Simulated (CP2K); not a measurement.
**As4 (arsenic tetramer) at revPBE-D3(BJ)/TZV2P-MOLOPT-PBE-GTH (core potential)**

Aim: the vertical singlet–triplet gap of As4 (arsenic tetramer) at revPBE-D3(BJ)/TZV2P-MOLOPT-PBE-GTH (core potential), from 2 runs. 

Program for the calculation: CP2K 2026.2.

3 further runs of the same task are left out: 2 that didn't finish, 1 set aside as unsound or not needed.

### Step 1. The structure to begin with

As4 has 4 atoms, charge 0, and is taken as a singlet. SMILES: `[As]12[As]3[As]1[As]23`. Geometry: relaxed at PBE0-D4/def2-TZVP.

Bond lengths: As1–As2 2.424 Å, As1–As3 2.424 Å, As2–As3 2.424 Å, As1–As4 2.424 Å, As2–As4 2.424 Å, As3–As4 2.424 Å. Some angles: As1–As2–As3 60.0°, As1–As2–As4 60.0°, As3–As2–As4 60.0°, As2–As1–As3 60.0°, As2–As1–As4 60.0°, As3–As1–As4 60.0°, As1–As3–As2 60.0°, As1–As3–As4 60.0°, As2–As3–As4 60.0°, As1–As4–As2 60.0°.

### Step 2. A single-point energy at revPBE-D3(BJ)/TZV2P-MOLOPT-PBE-GTH (core potential)

The input, run.inp:

```
&FORCE_EVAL
  METHOD QS
  &DFT
    BASIS_SET_FILE_NAME BASIS_MOLOPT_UZH
    POTENTIAL_FILE_NAME POTENTIAL_UZH
    CHARGE 0
    MULTIPLICITY 1
    &QS
      METHOD GPW
      EPS_DEFAULT 1.0E-10
    &END QS
    &MGRID
      CUTOFF 400
      REL_CUTOFF 50
      NGRIDS 4
    &END MGRID
    # isolated system
    &POISSON
      PERIODIC NONE
      POISSON_SOLVER MULTIPOLE
    &END POISSON
    &SCF
      SCF_GUESS ATOMIC
      EPS_SCF 1.0E-06
      MAX_SCF 100
      ADDED_MOS 10
      &DIAGONALIZATION
        ALGORITHM STANDARD
      &END DIAGONALIZATION
      &MIXING
        METHOD BROYDEN_MIXING
        ALPHA 0.3
        NBUFFER 8
      &END MIXING
    &END SCF
    &XC
      &XC_FUNCTIONAL
        &PBE
          PARAMETRIZATION REVPBE
        &END PBE
      &END XC_FUNCTIONAL
      &VDW_POTENTIAL
        POTENTIAL_TYPE PAIR_POTENTIAL
        &PAIR_POTENTIAL
          TYPE DFTD3(BJ)
          PARAMETER_FILE_NAME dftd3.dat
          REFERENCE_FUNCTIONAL revPBE
          R_CUTOFF 15
        &END PAIR_POTENTIAL
      &END VDW_POTENTIAL
    &END XC
    # extra output
    &PRINT
      &MOMENTS
        PERIODIC F
        REFERENCE COM
        MAX_MOMENT 1
      &END MOMENTS
      &MO ON
        ENERGIES T
        OCCUPATION_NUMBERS T
        NDIGITS 6
        &EACH
          QS_SCF 0
        &END EACH
        ADD_LAST NUMERIC
      &END MO
      &HIRSHFELD OFF
      &END HIRSHFELD
    &END PRINT
  &END DFT
  # atoms, cell and kinds
  &SUBSYS
    # vacuum box
    &CELL
      ABC [angstrom] 9.3 9.3 9
      PERIODIC NONE
    &END CELL
    &COORD
      As     0.408230    -1.037610     0.980150
      As    -0.244980     1.281220     0.708840
      As    -1.243230    -0.430680    -0.687660
      As     1.079970     0.187070    -1.001320
    &END COORD
    &TOPOLOGY
      &CENTER_COORDINATES
      &END CENTER_COORDINATES
    &END TOPOLOGY
    &KIND As
      BASIS_SET TZV2P-MOLOPT-PBE-GTH-q5
      POTENTIAL GTH-PBE-q5
    &END KIND
  &END SUBSYS
&END FORCE_EVAL

&GLOBAL
  PROJECT run
  RUN_TYPE ENERGY
  PRINT_LEVEL MEDIUM
&END GLOBAL
```

On the command line:

```sh
$ OMP_NUM_THREADS=1 cp2k.psmp run.inp > run.out
```

The program printed:

```text
CP2K| version string:                                       CP2K version 2026.2
[...]
 GLOBAL| Method name                                                        CP2K
[...]
 GLOBAL| Run type                                                         ENERGY
[...]
 DFT| Spin restricted Kohn-Sham (RKS) calculation                            RKS
 DFT| Multiplicity                                                             1
[...]
 DFT| Charge                                                                   0
[...]
 FUNCTIONAL| PBE:
[...]
 QS| Method:                                                                 GPW
[...]
 QS| Density cutoff [a.u.]:                                                200.0
[...]
 QS| Relative density cutoff [a.u.]:                                        25.0
[...]
                             - Atoms:                                          4
[...]
                             - Spherical basis functions:                    116
[...]
 Number of electrons:                                                         20
[...]
     1 NoMix/Diag. 0.30E+00    1.1     0.78195539       -25.3053362734 -2.53E+01
[...]
    15 Broy./Diag. 0.30E+00    1.4     0.00000082       -25.2772036681 -2.03E-06
  *** SCF run converged in    15 steps ***
[...]
  Overlap energy of the core charge distribution:               0.00000001599033
  Self energy of the core charge distribution:                -54.18864514879797
  Core Hamiltonian energy:                                     12.15145241475462
  Hartree energy:                                              23.05454017279736
  Exchange-correlation energy:                                 -6.27685063673192
  Dispersion energy:                                           -0.01770048611944
  Total energy:                                               -25.27720366810704
[...]
                     Mulliken Population Analysis
 #  Atom  Element  Kind  Atomic population                           Net charge
       1     As       1          5.000306                             -0.000306
       2     As       1          4.999680                              0.000320
       3     As       1          4.999919                              0.000081
       4     As       1          5.000095                             -0.000095
 # Total charge                             20.000000                 -0.000000
[...]
  Dipole moment [Debye]
    X= -0.3587211E-02 Y=  0.5248441E-02 Z= -0.2441355E-03  Total=      0.0063619
 ENERGY| Total FORCE_EVAL ( QS ) energy [hartree]            -25.277203668107038
[...]
```

Wall time 21 s (1 thread of Arm Neoverse V1, shared host); peak memory 1.3 GiB.

### Step 3. The triplet

The input, gas.inp:

```
&GLOBAL
  PROJECT_NAME gas
  RUN_TYPE ENERGY
  PRINT_LEVEL MEDIUM
&END GLOBAL

&FORCE_EVAL
  METHOD Quickstep
  &DFT
    BASIS_SET_FILE_NAME BASIS_MOLOPT_UZH
    POTENTIAL_FILE_NAME POTENTIAL_UZH
    CHARGE 0
    MULTIPLICITY 3
    SPIN_POLARIZED T
    &QS
      METHOD GPW
      EPS_DEFAULT 1.0E-10
    &END QS
    &MGRID
      CUTOFF 400
      REL_CUTOFF 50
      NGRIDS 4
    &END MGRID
    &POISSON
      PERIODIC NONE
      POISSON_SOLVER MULTIPOLE
    &END POISSON
    &SCF
      SCF_GUESS ATOMIC
      EPS_SCF 1.0E-05
      MAX_SCF 40
      &OT ON
        MINIMIZER CG
        PRECONDITIONER FULL_ALL
      &END OT
      &OUTER_SCF
        EPS_SCF 1.0E-05
        MAX_SCF 5
      &END OUTER_SCF
    &END SCF
    &XC
      &XC_FUNCTIONAL
        &PBE
          PARAMETRIZATION REVPBE
        &END PBE
      &END XC_FUNCTIONAL
      &VDW_POTENTIAL
        POTENTIAL_TYPE PAIR_POTENTIAL
        &PAIR_POTENTIAL
          TYPE DFTD3(BJ)
          PARAMETER_FILE_NAME dftd3.dat
          REFERENCE_FUNCTIONAL revPBE
          R_CUTOFF 15
        &END PAIR_POTENTIAL
      &END VDW_POTENTIAL
    &END XC
    &PRINT
      &MOMENTS
        PERIODIC F
        REFERENCE COM
        MAX_MOMENT 1
      &END MOMENTS
      &MO_CUBES
        NLUMO 2
        NHOMO -1
        WRITE_CUBE F
      &END MO_CUBES
      &HIRSHFELD OFF
      &END HIRSHFELD
    &END PRINT
  &END DFT
  &SUBSYS
    &CELL
      ABC [angstrom] 9.3 9.3 9
      PERIODIC NONE
    &END CELL
    &COORD
      UNIT bohr
      As     0.7714429    -1.9607987     1.8522151
      As    -0.4629451     2.4211549     1.3395135
      As    -2.3493642    -0.8138672    -1.2994891
      As     2.0408475     0.3535111    -1.8922206
    &END COORD
    &TOPOLOGY
      &CENTER_COORDINATES
      &END CENTER_COORDINATES
    &END TOPOLOGY
    &KIND As
      BASIS_SET TZV2P-MOLOPT-PBE-GTH-q5
      POTENTIAL GTH-PBE-q5
    &END KIND
  &END SUBSYS
&END FORCE_EVAL
```

On the command line:

```sh
$ OMP_NUM_THREADS=1 cp2k.psmp -i gas.inp -o gas.out
```

The program printed, cut to the lines that bear on the results:

```text
CP2K| version string:                                       CP2K version 2026.2
[...]
 GLOBAL| Method name                                                        CP2K
[...]
 GLOBAL| Run type                                                         ENERGY
[...]
 DFT| Spin unrestricted (spin-polarized) Kohn-Sham calculation               UKS
 DFT| Multiplicity                                                             3
[...]
 DFT| Charge                                                                   0
[...]
 FUNCTIONAL| PBE:
[...]
 QS| Method:                                                                 GPW
[...]
 QS| Density cutoff [a.u.]:                                                200.0
[...]
 QS| Relative density cutoff [a.u.]:                                        25.0
[...]
                             - Atoms:                                          4
[...]
                             - Spherical basis functions:                    116
[...]
 Number of electrons:                                                         11
[...]
     1 OT CG       0.15E+00    1.8     0.05230628       -24.0689743864 -2.41E+01
[...]
    20 OT CG       0.46E+00    1.9     0.00000765       -25.1380153370 -7.05E-08
  *** SCF run converged in    20 steps ***
[...]
  Overlap energy of the core charge distribution:               0.00000001599033
  Self energy of the core charge distribution:                -54.18864514879797
  Core Hamiltonian energy:                                     12.36093357638512
  Hartree energy:                                              23.00439325527786
  Exchange-correlation energy:                                 -6.29699654971160
  Dispersion energy:                                           -0.01770048612305
  Total energy:                                               -25.13801533697931
[...]
                     Mulliken Population Analysis
 #  Atom  Element  Kind  Atomic population (alpha,beta) Net charge  Spin moment
       1     As       1         2.747110     2.252173     0.000716     0.494937
       2     As       1         2.752879     2.247808    -0.000687     0.505072
       3     As       1         2.752318     2.248527    -0.000845     0.503790
[...]
  Dipole moment [Debye]
    X=  0.7903825E-02 Y= -0.4101563E-02 Z= -0.2380946E-03  Total=      0.0089079
[...]
 HOMO - LUMO gap [eV] :    0.415439
 ENERGY| Total FORCE_EVAL ( QS ) energy [hartree]            -25.138015336979308
[...]
```

Run time: 3 min. Hardware: 1 thread of Arm Neoverse V1, shared host; peak memory 0.93 GiB.

### Step 4. What came out

Level: revPBE-D3(BJ)/TZV2P-MOLOPT-PBE-GTH (core potential).

```
                                        quantity          value
                           singlet: total energy   -25.27720 Eh
                          singlet: dipole moment         0.01 D
                            singlet: HOMO energy       -5.73 eV
                            singlet: LUMO energy       -1.45 eV
                          singlet: HOMO–LUMO gap        4.28 eV
                      singlet: dispersion energy  -46.47 kJ/mol
                           triplet: total energy   -25.13802 Eh
                          triplet: dipole moment         0.01 D
     triplet: HOMO energy (highest over α and β)       -2.07 eV
                      triplet: dispersion energy  -46.47 kJ/mol
                                   triplet: ⟨S²⟩          2.016
vertical energy of the triplet above the singlet       3.788 eV
```

What this shows: At this shape the triplet lies 3.79 eV (87 kcal/mol) above the singlet.
